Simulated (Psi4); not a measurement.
# A workflow on C3H5I (allyl iodide)

Aim: a geometry optimisation (PBEh-3c/def2-mSVP), then vibrational wavenumbers of C3H5I (allyl iodide). 

Program for the calculation: Psi4 1.11.

### Step 1. The structure to begin with

The species is C3H5I (9 atoms), meant as a singlet with charge 0. As SMILES, `C=CCI`. All atoms were displaced at random from a relaxed shape. This is a higher conformer, about 8 kJ/mol above the lowest found by a separate search. The run starts from this shape.

Bond lengths: C1–C2 1.274 Å, C2–C3 1.609 Å, C3–I4 2.246 Å, C1–H5 1.037 Å, C1–H6 1.137 Å, C2–H7 1.148 Å, C3–H8 1.040 Å, C3–H9 1.073 Å. Some angles: C1–C2–C3 134.9°, C2–C3–I4 108.7°, C1–C2–H7 112.1°, C3–C2–H7 112.2°, C2–C1–H5 130.8°, C2–C1–H6 119.5°, C2–C3–H8 103.2°, C2–C3–H9 105.0°, I4–C3–H8 109.8°, I4–C3–H9 110.1°.

### Step 2. A geometry optimisation at PBEh-3c/def2-mSVP (density fitting, core potential) (run 1)

c3h5i.sdf

```

     RDKit          3D

  9  8  0  0  0  0  0  0  0  0999 V2000
   -0.1060    1.2286   -0.6405 C   0  0  0  0  0  0  0  0  0  0  0  0
    0.4828    0.1548   -0.2883 C   0  0  0  0  0  0  0  0  0  0  0  0
    0.0858   -1.1129    0.6188 C   0  0  0  0  0  0  0  0  0  0  0  0
   -2.1038   -0.9926    1.1023 I   0  0  0  0  0  0  0  0  0  0  0  0
    0.1988    1.9917   -1.2735 H   0  0  0  0  0  0  0  0  0  0  0  0
   -1.2228    1.3413   -0.4582 H   0  0  0  0  0  0  0  0  0  0  0  0
    1.6025    0.1742   -0.5410 H   0  0  0  0  0  0  0  0  0  0  0  0
    0.2645   -1.9215   -0.0106 H   0  0  0  0  0  0  0  0  0  0  0  0
    0.6673   -1.0058    1.5143 H   0  0  0  0  0  0  0  0  0  0  0  0
  2  1  2  0
  3  2  1  0
  4  3  1  0
  5  1  1  0
  6  1  1  0
  7  2  1  0
  8  3  1  0
  9  3  1  0
M  END
$$$$
```

job.py

```python
import psi4
from rdkit import Chem

psi4.set_memory(1600000000)
psi4.set_num_threads(1)
psi4.core.set_output_file('psi4.out', False)

rd = Chem.SDMolSupplier('c3h5i.sdf', removeHs=False, sanitize=False)[0]
xyz = rd.GetConformer().GetPositions()
atoms = '\n'.join(f'{a.GetSymbol()} {x:.4f} {y:.4f} {z:.4f}' for a, (x, y, z) in zip(rd.GetAtoms(), xyz))
geom = psi4.geometry('0 1\n' + atoms + '')

psi4.set_options({
    'reference': 'rks',
    'geom_maxiter': 60,
})

result = psi4.optimize("pbeh-3c")
print('E =', round(result, 9))
print(geom.to_string(dtype='xyz', units='Angstrom'))
for k, v in sorted(psi4.core.scalar_variables().items()):
    print(f'{k:45s} {v:18.10f}')
```

Launch:

```
$ python job.py
```

psi4.out:

```text
[...]
    !!!  WARNING: ECP capability is in beta. Please check occupations closely.  !!!
[...]
  Running in c1 symmetry.
[...]
  Nuclear repulsion =  166.965989271792267
[...]
  Multiplicity = 1
[...]
  Nalpha       = 24
  Nbeta        = 24
[...]
    Number of basis functions: 81
[...]
   @DF-RKS iter   1:  -414.52344797608077   -3.31084e+00   7.67383e-03 ADIIS/DIIS
[...]
    !!!  WARNING: ECP capability is in beta. Please check occupations closely.  !!!
[...]
   @DF-RKS iter   8:  -414.77720518327249   -9.66338e-13   2.07896e-09 DIIS
[...]
    Orbital Energies [Eh]
    ---------------------
    Doubly Occupied:
       1A    -10.502082     2A    -10.465292     3A    -10.444633
       4A     -7.087074     5A     -5.069040     6A     -5.054775
       7A     -5.054491     8A     -2.023400     9A     -2.018586
      10A     -2.018308    11A     -2.005689    12A     -2.005681
      13A     -0.905971    14A     -0.809738    15A     -0.733421
      16A     -0.625455    17A     -0.547641    18A     -0.514444
      19A     -0.492260    20A     -0.430855    21A     -0.385160
      22A     -0.318998    23A     -0.300748    24A     -0.297928
[...]
  @DF-RKS Final Energy:  -414.77720518327249
   => Energetics <=
    Nuclear Repulsion Energy =            170.1580163456713137
    One-Electron Energy =               -1012.8581097363743311
    Two-Electron Energy =                 451.8864166612754616
    DFT Exchange-Correlation Energy =     -23.9732551852495277
    Empirical Dispersion Energy =           0.0097267314045923
    VV10 Nonlocal Energy =                  0.0000000000000000
    Total Energy =                       -414.7772051832724856
[...]
 Multipole Moments:
 ------------------------------------------------------------------------------------
     Multipole            Electronic (a.u.)      Nuclear  (a.u.)        Total (a.u.)
 ------------------------------------------------------------------------------------
 L = 1.  Multiply by 2.5417464519 to convert [e a0] to [Debye]
 Dipole X            :        -46.0527876           46.7441250            0.6913374
 Dipole Y            :        -24.5005247           24.5331375            0.0326128
 Dipole Z            :         26.7071256          -26.9099407           -0.2028151
 Magnitude           :                                                    0.7212107
[...]
  -Total Gradient:
     Atom            X                  Y                   Z
    ------   -----------------  -----------------  -----------------
       1       -0.000002543645     0.000055404189    -0.000018728602
       2       -0.000007645657    -0.000101222272     0.000056887876
       3       -0.000043271474     0.000049503527    -0.000049540063
       4        0.000028019744     0.000015701294    -0.000011517092
       5        0.000007002921    -0.000025400088     0.000012668387
       6       -0.000008480743    -0.000015313560     0.000006144590
       7        0.000015356120     0.000005260886    -0.000008098551
       8        0.000031959068     0.000022207159    -0.000007269872
       9        0.000029462959     0.000017440109    -0.000007538757
[...]
    Final optimized geometry and variables:
    Molecular point group: c1
    Full point group: C1
    Geometry (in Angstrom), charge = 0, multiplicity = 1:
    C            1.290548589706     1.962665054298    -1.502066789775
    C            1.992903793687     0.925163892262    -1.076297736690
    C            1.557905554221    -0.247292384028    -0.267685309792
    I           -0.528472518147    -0.283192776126     0.307684478327
    H            1.763116098976     2.739379826807    -2.086680375471
    H            0.236305324795     2.083353976046    -1.292767260177
    H            3.050019884216     0.875583048073    -1.328478387355
    H            1.729107805054    -1.176111030613    -0.812136050815
    H            2.121041878369    -0.303228503984     0.664121764409
[...]
```

Wall time 48 s (1 thread of Intel Xeon 6975P-C (Granite Rapids), shared host); peak memory 0.76 GiB.

Step by step:

```
step  energy from the first frame kept (eV)  largest force (eV/Å)
   0                                 0.0000                5.8477
   1                                -0.7221                1.7378
   2                                -0.8176                0.4045
   3                                -0.8263                0.1875
   4                                -0.8276                0.0218
   5                                -0.8276                0.0051
   6                                -0.8277                0.0060
```

After the run. Bond lengths: C1–C2 1.323 Å, C2–C3 1.489 Å, C3–I4 2.165 Å, C1–H5 1.081 Å, C1–H6 1.082 Å, C2–H7 1.088 Å, C3–H8 1.090 Å, C3–H9 1.090 Å. Some angles: C1–C2–C3 129.6°, C2–C3–I4 116.0°, C1–C2–H7 118.5°, C3–C2–H7 112.0°, C2–C1–H5 120.4°, C2–C1–H6 122.9°, C2–C3–H8 110.7°, C2–C3–H9 110.7°, I4–C3–H8 105.7°, I4–C3–H9 105.7°.

### Step 3. Vibrational wavenumbers at PBEh-3c/def2-mSVP (density fitting, core potential) (run 2)

c3h5i.sdf

```

     RDKit          3D

  9  8  0  0  0  0  0  0  0  0999 V2000
   -0.2570    1.2354   -0.6959 C   0  0  0  0  0  0  0  0  0  0  0  0
    0.4453    0.1979   -0.2701 C   0  0  0  0  0  0  0  0  0  0  0  0
    0.0103   -0.9745    0.5385 C   0  0  0  0  0  0  0  0  0  0  0  0
   -2.0761   -1.0104    1.1139 I   0  0  0  0  0  0  0  0  0  0  0  0
    0.2155    2.0121   -1.2805 H   0  0  0  0  0  0  0  0  0  0  0  0
   -1.3113    1.3561   -0.4866 H   0  0  0  0  0  0  0  0  0  0  0  0
    1.5024    0.1483   -0.5223 H   0  0  0  0  0  0  0  0  0  0  0  0
    0.1815   -1.9033   -0.0060 H   0  0  0  0  0  0  0  0  0  0  0  0
    0.5734   -1.0305    1.4703 H   0  0  0  0  0  0  0  0  0  0  0  0
  2  1  2  0
  3  2  1  0
  4  3  1  0
  5  1  1  0
  6  1  1  0
  7  2  1  0
  8  3  1  0
  9  3  1  0
M  END
$$$$
```

c3h5i.py

```python
import psi4
from rdkit import Chem

psi4.set_memory('1600 MB')
psi4.set_num_threads(1)
psi4.set_output_file('c3h5i.out', False)

rd = Chem.SDMolSupplier('c3h5i.sdf', removeHs=False, sanitize=False)[0]
xyz = rd.GetConformer().GetPositions()
atoms = '\n'.join(f'{a.GetSymbol()} {x:.4f} {y:.4f} {z:.4f}' for a, (x, y, z) in zip(rd.GetAtoms(), xyz))
mol = psi4.geometry('0 1\n' + atoms + '\nsymmetry c1')

psi4.set_options({
    'reference': 'rks',
    't': 400.0,
    'rotational_symmetry_number': 1,
})

energy_value, wavefunction = psi4.frequency('pbeh-3c', return_wfn=True)
print(f'total energy {energy_value:.8f} hartree = {energy_value * 27.211386:.5f} eV')
print('wavenumbers / cm^-1:', wavefunction.frequencies().np.round(1))
for k, v in sorted(psi4.core.scalar_variables().items()):
    print(f'{k:45s} {v:18.10f}')
```

Launch:

```
$ python c3h5i.py
```

c3h5i.out, shortened:

```text
[...]
  Running in c1 symmetry.
[...]
  Nuclear repulsion =  170.158293510255135
[...]
  Multiplicity = 1
[...]
  Nalpha       = 24
  Nbeta        = 24
[...]
    Number of basis functions: 81
[...]
   @DF-RKS iter   1:  -414.54919948230543   -3.22599e+00   7.72461e-03 DIIS/ADIIS
[...]
   @DF-RKS iter  12:  -414.77720243314849   -7.95808e-13   2.83013e-09 DIIS
[...]
  @DF-RKS Final Energy:  -414.77720243314849
   => Energetics <=
    Nuclear Repulsion Energy =            170.1687786420513646
    One-Electron Energy =               -1012.8782804196761163
    Two-Electron Energy =                 451.8963672569583991
    DFT Exchange-Correlation Energy =     -23.9737988561803981
    Empirical Dispersion Energy =           0.0097309436982398
    VV10 Nonlocal Energy =                  0.0000000000000000
    Total Energy =                       -414.7772024331484886
[...]
 Multipole Moments:
 ------------------------------------------------------------------------------------
     Multipole            Electronic (a.u.)      Nuclear  (a.u.)        Total (a.u.)
 ------------------------------------------------------------------------------------
[...]
  -Total Gradient:
     Atom            X                  Y                   Z
    ------   -----------------  -----------------  -----------------
       1        0.000073320115     0.000059223212    -0.000041193029
       2       -0.000012708625    -0.000051617802     0.000148811805
       3        0.000502107776    -0.000390451259     0.000433582222
       4       -0.000002949016     0.000011058136    -0.000034152952
       5       -0.000015721320    -0.000049829358     0.000022973303
       6       -0.000045696786    -0.000009020556     0.000015785636
       7        0.000004556501     0.000002990210    -0.000009386922
       8       -0.000016322323     0.000477096224     0.000491852012
       9       -0.000436837766    -0.000025877899    -0.001055245386
[...]
  ==> Harmonic Vibrational Analysis <==
[...]
  Freq [cm^-1]                 116.5150            203.4802            436.4904
[...]
  Freq [cm^-1]                 560.5959            638.3252            901.0592
[...]
  Freq [cm^-1]                1094.0498           1215.2792           1313.9835
[...]
  Freq [cm^-1]                1360.3985           1498.6529           1509.3162
[...]
  Freq [cm^-1]                1794.2006           3153.8963           3205.3005
[...]
```

On the terminal:

```text
Warning: used thermodynamics relations inappropriate for low-frequency modes: ['116.5150' '203.4802' '436.4904' '560.5959']
total energy -414.77720517 hartree = -11286.66263 eV
wavenumbers / cm^-1: [ 116.5  203.5  436.5  560.6  638.3  901.1  964.1  997.6 1038.  1094.
 1215.3 1314.  1360.4 1498.7 1509.3 1794.2 3153.9 3205.3 3211.2 3246.9
 3336.2]
CURRENT ENERGY                                   -414.7772051687
CURRENT REFERENCE ENERGY                         -414.7772051687
DD SOLVATION ENERGY                                 0.0000000000
DFT FUNCTIONAL TOTAL ENERGY                      -414.7869319889
DFT TOTAL ENERGY                                 -414.7772051687
DFT VV10 ENERGY                                     0.0000000000
DFT XC ENERGY                                     -23.9732745047
DISPERSION CORRECTION ENERGY                       -0.0038187365
ENTHALPY                                         -414.6956842719
ENTHALPY CORRECTION                                 0.0815208968
FINDIF NUMBER                                      49.0000000000
GIBBS FREE ENERGY                                -414.7473939649
GIBBS FREE ENERGY CORRECTION                        0.0298112038
GRID ELECTRONS ALPHA                               24.0000073635
GRID ELECTRONS BETA                                24.0000073635
GRID ELECTRONS TOTAL                               48.0000147269
NUCLEAR REPULSION ENERGY                          288.8061952750
ONE-ELECTRON ENERGY                             -1012.8586313371
PBEH3C DISPERSION CORRECTION ENERGY                -0.0038187365
PCM POLARIZATION ENERGY                             0.0000000000
PE ENERGY                                           0.0000000000
SCF ITERATION ENERGY                             -414.7772051687
SCF ITERATIONS                                     12.0000000000
SCF TOTAL ENERGY                                 -414.7772051687
THERMAL ENERGY                                   -414.6969509961
THERMAL ENERGY CORRECTION                           0.0802541726
TWO-ELECTRON ENERGY                               451.8866803427
ZERO K ENTHALPY                                  -414.7047697339
ZPVE                                                0.0724354348
```

It took 5.8 min on 1 thread of Intel Xeon 6975P-C (Granite Rapids), shared host; peak memory 0.75 GiB.

### Step 4. Outcome

| quantity | value |
| --- | --- |
| run 1, PBEh-3c/def2-mSVP: total energy at the end | -414.77721 Eh |
| run 1, PBEh-3c/def2-mSVP: dipole moment | 1.83 D |
| run 1, PBEh-3c/def2-mSVP: HOMO energy | -8.11 eV |
| run 1, PBEh-3c/def2-mSVP: LUMO energy | -0.16 eV |
| run 1, PBEh-3c/def2-mSVP: HOMO–LUMO gap | 7.95 eV |
| run 2, PBEh-3c/def2-mSVP: lowest harmonic wavenumber | 117 cm⁻¹ |
| run 2, PBEh-3c/def2-mSVP: highest harmonic wavenumber | 3336 cm⁻¹ |
| run 2, PBEh-3c/def2-mSVP: zero-point energy | 190.2 kJ/mol |
| run 2, PBEh-3c/def2-mSVP: ideal-gas entropy at 400 K (symmetry number 1 as used) | 81.1 cal/(mol K) |

The optimisation (run 1, PBEh-3c/def2-mSVP) took 7 steps and changed the energy by -0.828 eV. All 21 modes (run 2, PBEh-3c/def2-mSVP) are real, so the shape is a minimum at this level.
